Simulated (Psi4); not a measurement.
# SiHCl3 (trichlorosilane) at OMP2/def2-SVPD (density fitting for correlation)

What is the energy change on altering one bond length of SiHCl3 (trichlorosilane) at OMP2/def2-SVPD (density fitting for correlation)? 

Program for the calculation: Psi4 1.11.

4 further runs of the same task are left out: 4 that didn't finish.

## 1. The molecule

The species is SiHCl3 (5 atoms), meant as a singlet with charge 0. As SMILES, `Cl[SiH](Cl)Cl`. Geometry: relaxed at PBE0-D4/def2-TZVP.

Bond lengths: Cl1–Si2 2.030 Å, Si2–Cl3 2.030 Å, Si2–Cl4 2.030 Å, Si2–H5 1.469 Å. Angles: Cl1–Si2–Cl3 109.5°, Cl1–Si2–Cl4 109.5°, Cl3–Si2–Cl4 109.5°, Cl1–Si2–H5 109.5°, Cl3–Si2–H5 109.4°, Cl4–Si2–H5 109.4°.

## 2. The energy at OMP2/def2-SVPD (density fitting for correlation)

The input, input.json:

```json
{
 "schema_name": "qcschema_input",
 "schema_version": 1,
 "molecule": {
  "schema_name": "qcschema_molecule",
  "schema_version": 2,
  "symbols": ["Cl", "Si", "Cl", "Cl", "H"],
  "geometry": [3.1953946, -1.0798462, 1.68540894, -0.15363473, -0.02398062, 0.14256094, 0.03344815, 3.65416341, -0.92840355, -0.89954743, -2.21196222, -2.91809618, -2.17566058, -0.33837436, 2.01851096],
  "molecular_charge": 0,
  "molecular_multiplicity": 1,
  "fix_symmetry": "c1",
  "fix_com": true,
  "fix_orientation": true
 },
 "driver": "energy",
 "model": {
  "method": "omp2",
  "basis": "def2-SVPD"
 },
 "keywords": {
  "puream": true,
  "e_convergence": 1e-09,
  "d_convergence": 1e-08,
  "scf_type": "pk",
  "num_frozen_docc": 20
 }
}
```

Run with:

```
psi4 --qcschema input.json -n 1 --memory 2200MB
```

stdout:

```text
[...]
  Running in c1 symmetry.
[...]
  Nuclear repulsion =  338.990847856864434
[...]
  Multiplicity = 1
[...]
  Nalpha       = 33
  Nbeta        = 33
[...]
    Number of basis functions: 113
[...]
   @RHF iter   1: -1667.62389480756178   -8.08442e-03   2.16689e-03 ADIIS/DIIS
[...]
   @RHF iter  10: -1667.66358955498504   -1.43245e-11   4.40800e-09 DIIS
[...]
    Orbital Energies [Eh]
    ---------------------
    Doubly Occupied:
       1A   -104.826265     2A   -104.826259     3A   -104.826254
       4A    -68.900361     5A    -10.588239     6A    -10.588236
       7A    -10.588225     8A     -8.062920     9A     -8.062918
      10A     -8.062914    11A     -8.060223    12A     -8.060220
      13A     -8.060206    14A     -8.060195    15A     -8.060189
      16A     -8.060185    17A     -6.256969    18A     -4.368660
      19A     -4.368659    20A     -4.366588    21A     -1.158731
      22A     -1.114875    23A     -1.114874    24A     -0.731449
      25A     -0.591928    26A     -0.586496    27A     -0.586494
      28A     -0.511908    29A     -0.511907    30A     -0.485610
      31A     -0.485607    32A     -0.478069    33A     -0.469719
[...]
  @RHF Final Energy: -1667.66358955498504
   => Energetics <=
    Nuclear Repulsion Energy =            338.9908478568644341
    One-Electron Energy =               -2981.5441723229432682
    Two-Electron Energy =                 974.8897349110937967
    Total Energy =                      -1667.6635895549848101
[...]
 Multipole Moments:
 ------------------------------------------------------------------------------------
     Multipole            Electronic (a.u.)      Nuclear  (a.u.)        Total (a.u.)
 ------------------------------------------------------------------------------------
 L = 1.  Multiply by 2.5417464519 to convert [e a0] to [Debye]
 Dipole X            :        -35.5604692           35.2714736           -0.2889956
 Dipole Y            :         -5.5309583            5.4859318           -0.0450265
 Dipole Z            :         32.9923343          -32.7241793            0.2681550
 Magnitude           :                                                    0.3968034
[...]
	Warning: cc_lambda option is changed to TRUE
	For this residual convergence, default PCG convergence is:     1.00e-07
[...]
	DF-MP2 Total Energy (a.u.)         : -1668.19352357036541
[...]
	DF-MP2 Total Energy (a.u.)         : -1668.19836535667832
[...]
	DF-OMP2 Total Energy (a.u.)        : -1668.19836535667650
[...]
```

The result, in JSON:

```text
{
 "driver": "energy",
 "model": {
  "method": "omp2",
  "basis": "def2-SVPD"
 },
 "success": true,
 "return_result": -1668.1983653566765,
 "properties": {
  "calcinfo_nbasis": 113,
  "calcinfo_nmo": 113,
  "calcinfo_nalpha": 33,
  "calcinfo_nbeta": 33,
  "calcinfo_natom": 5,
  "nuclear_repulsion_energy": 338.99084785686443,
  "return_energy": -1668.1983653566765,
  "scf_one_electron_energy": -2981.5441723229433,
  "scf_two_electron_energy": 974.8897349110938,
  "scf_dipole_moment": [-0.2889955950538976, -0.04502650374626871, 0.26815497331773486],
  "scf_total_energy": -1667.663589554985,
  "scf_iterations": 10,
  "mp2_singles_energy": 0.0,
  "mp2_doubles_energy": -0.5299340153804031,
  "mp2_correlation_energy": -0.5299340153803769,
  "mp2_total_energy": -1668.1935235703654
 }
}
```

Wall time 63 s (1 thread of Intel Xeon Platinum 8259CL at 2.50GHz (Skylake/Cascade Lake), shared host); peak memory 0.5 GiB.

## 3. The distorted shape, same level

The input, cl3hsi.inp:

```
memory 2.2 GB

molecule {
  Cl     1.611732    -2.128501     1.345252
  Si    -0.160498    -1.569761     0.528812
  Cl     0.017700     1.933700    -0.491290
  Cl    -0.555218    -2.727591    -1.090818
  H     -1.230508    -1.736131     1.521522
  symmetry c1
}

set basis def2-SVPD
set puream true
set e_convergence 1e-09
set d_convergence 1e-08
set scf_type pk
set num_frozen_docc 20

E, wfn = energy("omp2", return_wfn=True)
print_variables()
```

Run with:

```
psi4 cl3hsi.inp cl3hsi.out -n 1
```

cl3hsi.out:

```text
[...]
  Running in c1 symmetry.
[...]
  Nuclear repulsion =  282.676169915692697
[...]
  Multiplicity = 1
[...]
  Nalpha       = 33
  Nbeta        = 33
[...]
    Number of basis functions: 113
[...]
   @RHF iter   1: -1667.36752342671184   -4.08541e-01   3.38495e-03 DIIS/ADIIS
[...]
   @RHF iter  13: -1667.49459864837536   -2.72848e-12   3.81746e-09 DIIS
[...]
    Orbital Energies [Eh]
    ---------------------
    Doubly Occupied:
       1A   -104.893594     2A   -104.893578     3A   -104.717879
       4A    -68.995144     5A    -10.654277     6A    -10.654270
       7A    -10.473902     8A     -8.128862     9A     -8.128861
      10A     -8.126045    11A     -8.126044    12A     -8.125830
      13A     -8.125822    14A     -7.947998    15A     -7.946243
      16A     -7.946238    17A     -6.347634    18A     -4.458482
      19A     -4.458048    20A     -4.456256    21A     -1.204295
      22A     -1.173229    23A     -0.955270    24A     -0.783419
      25A     -0.640143    26A     -0.633429    27A     -0.581613
      28A     -0.548479    29A     -0.548159    30A     -0.535501
      31A     -0.372644    32A     -0.372595    33A     -0.355510
[...]
  @RHF Final Energy: -1667.49459864837536
   => Energetics <=
    Nuclear Repulsion Energy =            282.6761699156926966
    One-Electron Energy =               -2867.7229517167015729
    Two-Electron Energy =                 917.5521831526335745
    Total Energy =                      -1667.4945986483753586
[...]
 Multipole Moments:
 ------------------------------------------------------------------------------------
     Multipole            Electronic (a.u.)      Nuclear  (a.u.)        Total (a.u.)
 ------------------------------------------------------------------------------------
 L = 1.  Multiply by 2.5417464519 to convert [e a0] to [Debye]
 Dipole X            :          1.4134192           -1.7155545           -0.3021353
 Dipole Y            :         -2.5182192           -0.9599983           -3.4782174
 Dipole Z            :         -0.6379659            1.7621156            1.1241497
 Magnitude           :                                                    3.6678324
[...]
	Warning: cc_lambda option is changed to TRUE
	For this residual convergence, default PCG convergence is:     1.00e-07
[...]
	DF-MP2 Total Energy (a.u.)         : -1668.03894091669235
[...]
	DF-MP2 Total Energy (a.u.)         : -1668.05123987266825
[...]
	DF-OMP2 Total Energy (a.u.)        : -1668.05123987284969
[...]
```

It took 70 s on 1 thread of Intel Xeon Platinum 8259CL at 2.50GHz (Skylake/Cascade Lake), shared host; peak memory 0.49 GiB.

## 4. Outcome

Level: OMP2/def2-SVPD (density fitting for correlation), 20 core orbitals frozen.

| quantity | value |
| --- | --- |
| first shape: total energy | -1668.19837 Eh |
| first shape: HOMO energy (Hartree–Fock orbitals) | -12.78 eV |
| first shape: LUMO energy (Hartree–Fock orbitals) | 2.12 eV |
| first shape: HOMO–LUMO gap (Hartree–Fock orbitals) | 14.90 eV |
| first shape: correlation energy (20 core orbitals frozen) | -534.8 mEh |
| distorted shape: total energy | -1668.05124 Eh |
| distorted shape: HOMO energy (Hartree–Fock orbitals) | -9.67 eV |
| distorted shape: LUMO energy (Hartree–Fock orbitals) | -2.61 eV |
| distorted shape: HOMO–LUMO gap (Hartree–Fock orbitals) | 7.07 eV |
| distorted shape: correlation energy (20 core orbitals frozen) | -556.6 mEh |
| energy change with the Si2–Cl3 bond stretched from 2.030 to 3.653 Å | 4.003 eV |

In words: One bond (distorted shape) is far stretched, which a spin-restricted single reference describes badly; perturbation theory on it can break down and give far too much correlation. With the Si2–Cl3 bond stretched from 2.030 to 3.653 Å the energy rises by 4.00 eV (386 kJ/mol). The first shape isn't relaxed at this level, so the change isn't measured from a minimum. A restricted reference can't describe the breaking bond well at this length.
